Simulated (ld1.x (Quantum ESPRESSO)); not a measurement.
# Ga: generating and testing an ultrasoft potential, part 2 of 2

Task: generate the file, and judge it by its errors in other configurations, its logarithmic derivatives, its ghosts and its cutoff.

ld1.x (Quantum ESPRESSO) 7.5; PBE, scalar-relativistic. Step numbers count through all parts.

### 3 Testing the new file in other configurations

Ga.test.in reads:

```
 &input
   title='Ga', zed=31., rel=1, dft='PBE', iswitch=2,
   config='[Ar] 3d10 4s2 4p1 4f-2'
 /
 &test
   file_pseudo='Ga.UPF', nconf=8,
   configts(1)='3d10 4s2 4p1',
   configts(2)='3d10 4s2 4p0',
   configts(3)='3d10 4s1 4p0',
   configts(4)='3d10 4s0 4p0',
   configts(5)='3d10 4s1 4p2',
   configts(6)='3d10 4s0 4p3',
   configts(7)='3d10 4s2 4p1.3',
   configts(8)='3d9 4s0 4p0'
 /
```

Run with:

```console
ld1.x < Ga.test.in > Ga.test.out
```

Ga.test.out, the pseudopotential blocks, each with the warnings that came before it:

```text
     ---------------------- Testing the pseudopotential ----------------------

     Ga
     scalar relativistic calculation

     atomic number is 31.00   valence charge is 13.00
     dft =PBE   lsd =0 sic =0 latt =0  beta=0.20 tr2=1.0E-14
     mesh =1205 r(mesh) = 101.09016 xmin = -7.00 dx = 0.01250

     n l     nl             e AE (Ry)        e PS (Ry)    De AE-PS (Ry)
     3 2     3D   1(10.00)       -1.40782       -1.40782        0.00000
     1 0     4S   1( 2.00)       -0.65769       -0.65769        0.00000
     2 1     4P   1( 1.00)       -0.18956       -0.18956       -0.00000

     eps = 4.9E-15  iter =  4

     Etot =   -3887.879138 Ry,   -1943.939569 Ha,  -52897.290452 eV
     Etotps =  -153.565283 Ry,     -76.782642 Ha,   -2089.362119 eV

     Ekin =      81.356657 Ry,      40.678329 Ha,    1106.913713 eV
     Encl =    -304.084927 Ry,    -152.042463 Ha,   -4137.286194 eV
     Ehrt =     144.158077 Ry,      72.079038 Ha,    1961.370553 eV
     Ecxc =     -20.687421 Ry,     -10.343710 Ha,    -281.466700 eV
     Epseu=     -54.307670 Ry,     -27.153835 Ha,    -738.893491 eV

     ---------------------- End of pseudopotential test ----------------------

     ---------------------- Testing the pseudopotential ----------------------

     Ga
     scalar relativistic calculation

     atomic number is 31.00   valence charge is 13.00
     dft =PBE   lsd =0 sic =0 latt =0  beta=0.20 tr2=1.0E-14
     mesh =1205 r(mesh) = 101.09016 xmin = -7.00 dx = 0.01250

     n l     nl             e AE (Ry)        e PS (Ry)    De AE-PS (Ry)
     3 2     3D   1(10.00)       -2.01549       -2.01269       -0.00279
     1 0     4S   1( 2.00)       -1.20034       -1.20026       -0.00008
     2 1     4P   1( 0.00)       -0.66647       -0.66639       -0.00008

     eps = 6.8E-15  iter = 19

     Etot =   -3887.461073 Ry,   -1943.730537 Ha,  -52891.602393 eV
     Etotps =  -153.147193 Ry,     -76.573597 Ha,   -2083.673714 eV
     dEtot_ae =       0.418065 Ry
     dEtot_ps =       0.418090 Ry,   Delta E=      -0.000025 Ry

     Ekin =      81.060799 Ry,      40.530400 Ha,    1102.888361 eV
     Encl =    -296.171246 Ry,    -148.085623 Ha,   -4029.615087 eV
     Ehrt =     136.686447 Ry,      68.343224 Ha,    1859.713857 eV
     Ecxc =     -20.331528 Ry,     -10.165764 Ha,    -276.624534 eV
     Epseu=     -54.391666 Ry,     -27.195833 Ha,    -740.036310 eV

     ---------------------- End of pseudopotential test ----------------------

     ---------------------- Testing the pseudopotential ----------------------

     Ga
     scalar relativistic calculation

     atomic number is 31.00   valence charge is 13.00
     dft =PBE   lsd =0 sic =0 latt =0  beta=0.20 tr2=1.0E-14
     mesh =1205 r(mesh) = 101.09016 xmin = -7.00 dx = 0.01250

     n l     nl             e AE (Ry)        e PS (Ry)    De AE-PS (Ry)
     3 2     3D   1(10.00)       -2.89274       -2.88219       -0.01055  !
     1 0     4S   1( 1.00)       -1.91606       -1.91374       -0.00232
     2 1     4P   1( 0.00)       -1.30377       -1.30220       -0.00157

     eps = 1.9E-15  iter = 16

     Etot =   -3885.908206 Ry,   -1942.954103 Ha,  -52870.474558 eV
     Etotps =  -151.595040 Ry,     -75.797520 Ha,   -2062.555588 eV
     dEtot_ae =       1.970932 Ry
     dEtot_ps =       1.970244 Ry,   Delta E=       0.000688 Ry

     Ekin =      81.170724 Ry,      40.585362 Ha,    1104.383967 eV
     Encl =    -284.634570 Ry,    -142.317285 Ha,   -3872.650617 eV
     Ehrt =     126.759729 Ry,      63.379865 Ha,    1724.653977 eV
     Ecxc =     -19.804730 Ry,      -9.902365 Ha,    -269.457075 eV
     Epseu=     -55.086193 Ry,     -27.543097 Ha,    -749.485840 eV

     ---------------------- End of pseudopotential test ----------------------

     ---------------------- Testing the pseudopotential ----------------------

     Ga
     scalar relativistic calculation

     atomic number is 31.00   valence charge is 13.00
     dft =PBE   lsd =0 sic =0 latt =0  beta=0.20 tr2=1.0E-14
     mesh =1205 r(mesh) = 101.09016 xmin = -7.00 dx = 0.01250

     n l     nl             e AE (Ry)        e PS (Ry)    De AE-PS (Ry)
     3 2     3D   1(10.00)       -3.85756       -3.83321       -0.02435  !
     1 0     4S   1( 0.00)       -2.68834       -2.67823       -0.01011  !
     2 1     4P   1( 0.00)       -1.99942       -1.99193       -0.00749  !

     eps = 4.2E-16  iter =  7

     Etot =   -3883.609747 Ry,   -1941.804873 Ha,  -52839.202424 eV
     Etotps =  -149.302142 Ry,     -74.651071 Ha,   -2031.359128 eV
     dEtot_ae =       4.269391 Ry
     dEtot_ps =       4.263141 Ry,   Delta E=       0.006250 Ry

     Ekin =      81.258983 Ry,      40.629491 Ha,    1105.584779 eV
     Encl =    -271.944210 Ry,    -135.972105 Ha,   -3699.989471 eV
     Ehrt =     116.718332 Ry,      58.359166 Ha,    1588.033812 eV
     Ecxc =     -19.291761 Ry,      -9.645881 Ha,    -262.477786 eV
     Epseu=     -56.043485 Ry,     -28.021743 Ha,    -762.510463 eV

     ---------------------- End of pseudopotential test ----------------------

     ---------------------- Testing the pseudopotential ----------------------

     Ga
     scalar relativistic calculation

     atomic number is 31.00   valence charge is 13.00
     dft =PBE   lsd =0 sic =0 latt =0  beta=0.20 tr2=1.0E-14
     mesh =1205 r(mesh) = 101.09016 xmin = -7.00 dx = 0.01250

     n l     nl             e AE (Ry)        e PS (Ry)    De AE-PS (Ry)
     3 2     3D   1(10.00)       -1.54605       -1.54470       -0.00135
     1 0     4S   1( 1.00)       -0.73819       -0.73788       -0.00030
     2 1     4P   1( 2.00)       -0.24611       -0.24609       -0.00002

     eps = 2.6E-15  iter = 14

     Etot =   -3887.398627 Ry,   -1943.699314 Ha,  -52890.752772 eV
     Etotps =  -153.084859 Ry,     -76.542430 Ha,   -2082.825615 eV
     dEtot_ae =       0.480511 Ry
     dEtot_ps =       0.480424 Ry,   Delta E=       0.000087 Ry

     Ekin =      81.838776 Ry,      40.919388 Ha,    1113.473275 eV
     Encl =    -302.202476 Ry,    -151.101238 Ha,   -4111.674153 eV
     Ehrt =     142.547514 Ry,      71.273757 Ha,    1939.457729 eV
     Ecxc =     -20.578846 Ry,     -10.289423 Ha,    -279.989464 eV
     Epseu=     -54.689827 Ry,     -27.344913 Ha,    -744.093003 eV

     ---------------------- End of pseudopotential test ----------------------

     ---------------------- Testing the pseudopotential ----------------------

     Ga
     scalar relativistic calculation

     atomic number is 31.00   valence charge is 13.00
     dft =PBE   lsd =0 sic =0 latt =0  beta=0.20 tr2=1.0E-14
     mesh =1205 r(mesh) = 101.09016 xmin = -7.00 dx = 0.01250

     n l     nl             e AE (Ry)        e PS (Ry)    De AE-PS (Ry)
     3 2     3D   1(10.00)       -1.67078       -1.66817       -0.00261
     1 0     4S   1( 0.00)       -0.80735       -0.80653       -0.00082
     2 1     4P   1( 3.00)       -0.29537       -0.29527       -0.00010

     eps = 5.4E-15  iter = 13

     Etot =   -3886.896388 Ry,   -1943.448194 Ha,  -52883.919461 eV
     Etotps =  -152.583070 Ry,     -76.291535 Ha,   -2075.998428 eV
     dEtot_ae =       0.982750 Ry
     dEtot_ps =       0.982213 Ry,   Delta E=       0.000537 Ry

     Ekin =      82.368106 Ry,      41.184053 Ha,    1120.675180 eV
     Encl =    -300.492646 Ry,    -150.246323 Ha,   -4088.410731 eV
     Ehrt =     141.126257 Ry,      70.563129 Ha,    1920.120546 eV
     Ecxc =     -20.492762 Ry,     -10.246381 Ha,    -278.818230 eV
     Epseu=     -55.092026 Ry,     -27.546013 Ha,    -749.565193 eV

     ---------------------- End of pseudopotential test ----------------------

     ---------------------- Testing the pseudopotential ----------------------

     Ga
     scalar relativistic calculation

     atomic number is 31.00   valence charge is 13.00
     dft =PBE   lsd =0 sic =0 latt =0  beta=0.20 tr2=1.0E-14
     mesh =1205 r(mesh) = 101.09016 xmin = -7.00 dx = 0.01250

     n l     nl             e AE (Ry)        e PS (Ry)    De AE-PS (Ry)
     3 2     3D   1(10.00)       -1.26683       -1.26711        0.00028
     1 0     4S   1( 2.00)       -0.52577       -0.52577        0.00000
     2 1     4P   1( 1.30)       -0.07511       -0.07512        0.00001

     eps = 6.0E-15  iter = 11

     Etot =   -3887.918382 Ry,   -1943.959191 Ha,  -52897.824395 eV
     Etotps =  -153.604533 Ry,     -76.802266 Ha,   -2089.896132 eV
     dEtot_ae =      -0.039244 Ry
     dEtot_ps =      -0.039249 Ry,   Delta E=       0.000005 Ry

     Ekin =      81.404323 Ry,      40.702162 Ha,    1107.562240 eV
     Encl =    -305.917324 Ry,    -152.958662 Ha,   -4162.217237 eV
     Ehrt =     145.985202 Ry,      72.992601 Ha,    1986.229861 eV
     Ecxc =     -20.769344 Ry,     -10.384672 Ha,    -282.581320 eV
     Epseu=     -54.307389 Ry,     -27.153695 Ha,    -738.889676 eV

     ---------------------- End of pseudopotential test ----------------------

     Warning: n=3, l=2 expected 0 nodes, found 1
     ---------------------- Testing the pseudopotential ----------------------

     Ga
     scalar relativistic calculation

     atomic number is 31.00   valence charge is 13.00
     dft =PBE   lsd =0 sic =0 latt =0  beta=0.20 tr2=1.0E-14
     mesh =1205 r(mesh) = 101.09016 xmin = -7.00 dx = 0.01250

     n l     nl             e AE (Ry)        e PS (Ry)    De AE-PS (Ry)
     3 2     3D   1( 9.00)       -5.56487       -5.56996        0.00509  !
     1 0     4S   1( 0.00)       -3.74360       -3.71360       -0.03001  !
     2 1     4P   1( 0.00)       -2.94776       -2.91982       -0.02794  !

     eps = 2.1E-15  iter =  9

     Etot =   -3878.914899 Ry,   -1939.457449 Ha,  -52775.325765 eV
     Etotps =  -144.618955 Ry,     -72.309477 Ha,   -1967.641119 eV
     dEtot_ae =       8.964239 Ry
     dEtot_ps =       8.946328 Ry,   Delta E=       0.017911 Ry

     Ekin =      76.734853 Ry,      38.367427 Ha,    1044.030866 eV
     Encl =    -250.242581 Ry,    -125.121290 Ha,   -3404.723757 eV
     Ehrt =      99.755101 Ry,      49.877551 Ha,    1357.237295 eV
     Ecxc =     -17.734257 Ry,      -8.867128 Ha,    -241.286857 eV
     Epseu=     -53.132072 Ry,     -26.566036 Ha,    -722.898666 eV

     ---------------------- End of pseudopotential test ----------------------
```

Excitation and ionisation energies from 3d10 4s2 4p1, with the error of the potential. A star marks tests that logged a warning.

```csv
valence configuration,charge,ΔE all-electron (eV),error AE − PS (meV)
3d10 4s2 4p0,+1,5.688,-0.3
3d10 4s1 4p0,+2,26.816,+9.4
3d10 4s0 4p0,+3,58.088,+85
3d10 4s1 4p2,0,6.538,+1.2
3d10 4s0 4p3,0,13.371,+7.3
3d10 4s2 4p1.3,-0.3,-0.534,+0.1
3d9 4s0 4p0 *,+4,121.965,+244
```

### 4 Does it scatter like the atom?

Taken from the files of the generation run. The phase is arctan(r·u′/u) with u = r·R, unwrapped, with energies in Ry. A pole is an energy at which the radial function vanishes at the test radius. The pseudo phase is shifted by a multiple of π to meet the all-electron one at the reference energy. Levels narrower than the energy grid can be missing from the poles. The last column is the largest difference on the grid between −1 and +1 Ry.

```tsv
channel	radius (bohr)	reference (Ry)	poles AE	poles PS	window around the reference with phases within 0.05 rad (Ry)	largest difference near zero (rad)
s	2.14	-0.66	1.96	1.95	the whole range	0.000
p	2.14	-0.19	3.36	3.35	the whole range	0.002
d	2.14	-1.41	-1.29	-1.29	the whole range	0.000
f	2.14	0.05	none	none	the whole range	0.000
```

Phases (rad) along the scan:

| E (Ry) | p AE | p PS | s AE | s PS |
| --- | --- | --- | --- | --- |
| -3.00 | 1.264 | 1.263 | 1.200 | 1.199 |
| -2.52 | 1.229 | 1.228 | 1.134 | 1.134 |
| -2.04 | 1.181 | 1.180 | 1.027 | 1.026 |
| -1.56 | 1.110 | 1.109 | 0.823 | 0.823 |
| -1.08 | 0.995 | 0.994 | 0.364 | 0.364 |
| -0.60 | 0.782 | 0.782 | -0.468 | -0.468 |
| -0.12 | 0.334 | 0.334 | -1.041 | -1.041 |
| 0.36 | -0.418 | -0.420 | -1.293 | -1.293 |
| 0.84 | -0.971 | -0.973 | -1.421 | -1.422 |
| 1.32 | -1.234 | -1.237 | -1.500 | -1.501 |
| 1.80 | -1.373 | -1.375 | -1.556 | -1.556 |
| 2.28 | -1.458 | -1.459 | -1.599 | -1.600 |
| 2.76 | -1.516 | -1.518 | -1.636 | -1.637 |
| 3.24 | -1.561 | -1.562 | -1.671 | -1.671 |
| 3.72 | -1.598 | -1.598 | -1.706 | -1.705 |
| 4.20 | -1.632 | -1.631 | -1.744 | -1.743 |
| 4.68 | -1.664 | -1.661 | -1.790 | -1.786 |

### 5 Plane-wave convergence, by spherical Bessel functions

A separate test, outside the generator: the pseudo-atom's Hamiltonian at the reference potential is diagonalised in spherical Bessel functions j_l(qr) that vanish at 20 bohr, with q² up to the cutoff.

All-electron valence levels (Ry): 4s -0.6577, 4p -0.1896, 3d -1.4078. The lowest levels of each channel (Ry) by cutoff; the last column sums, over occupied levels, occupation times the distance from the level at 400 Ry. A positive value at high cutoff is not a bound level.

| cutoff (Ry) | s #1 | p #1 | d #1 | f #1 | Σ f·Δε (mRy) |
| --- | --- | --- | --- | --- | --- |
| 8 | -0.6394 | -0.1895 | 0.0463 | 0.1018 | 14579.1 |
| 21 | -0.6576 | -0.1896 | 0.0202 | 0.1018 | 14281.0 |
| 45 | -0.6578 | -0.1896 | -1.0620 | 0.1018 | 3458.6 |
| 80 | -0.6579 | -0.1896 | -1.4012 | 0.1018 | 66.4 |
| 140 | -0.6579 | -0.1896 | -1.4076 | 0.1018 | 3.1 |
| 200 | -0.6579 | -0.1896 | -1.4078 | 0.1018 | 0.8 |
| 260 | -0.6579 | -0.1896 | -1.4078 | 0.1018 | 0.2 |
| 400 | -0.6579 | -0.1896 | -1.4079 | 0.1018 | 0.0 |

The sum stays within 10 mRy from 140 Ry and within 1 mRy from 200 Ry. The sum leaves out empty levels, which can need more. Ghost test: no level below the all-electron spectrum of its channel (s, p, d, f tested).

### 6 Results

The summary covers parts 1 to 2.

| quantity | value |
| --- | --- |
| cutoffs for 10 and 1 mRy, occupied levels | 140 Ry and 200 Ry |
| bound ghosts | none found |
| largest test error (AE − PS) | +244 meV, for 3d9 4s0 4p0 (this test logged a warning) |
| largest phase difference near zero energy, channels read | 0.002 rad |
| lowest eigenvalue of the overlap (Bessel basis) | 0.183 (s) |

What this shows: The worst unpolarised test, 3d9 4s0 4p0, is off by 244 meV on 122.0 eV; by total energies transferability rates as fair for so large an energy. That test lies far up in energy; among those under 40 eV, nearer to bonding, the largest error is 9.4 meV. It counts as very hard, with 140 Ry needed at the looser tolerance. The slowest occupied level is 3d: taken alone it needs 140 Ry to come within 1 mRy, against 15 Ry for 4s. It is free of bound ghosts as far as tested. Near zero energy the phases of the channels with partial waves agree within 0.002 rad. These are tests on the free atom; a crystal test is still owed.

The run behind this needed 1.8 s of wall time on one thread of Arm Neoverse V1. The machine was shared with other jobs.
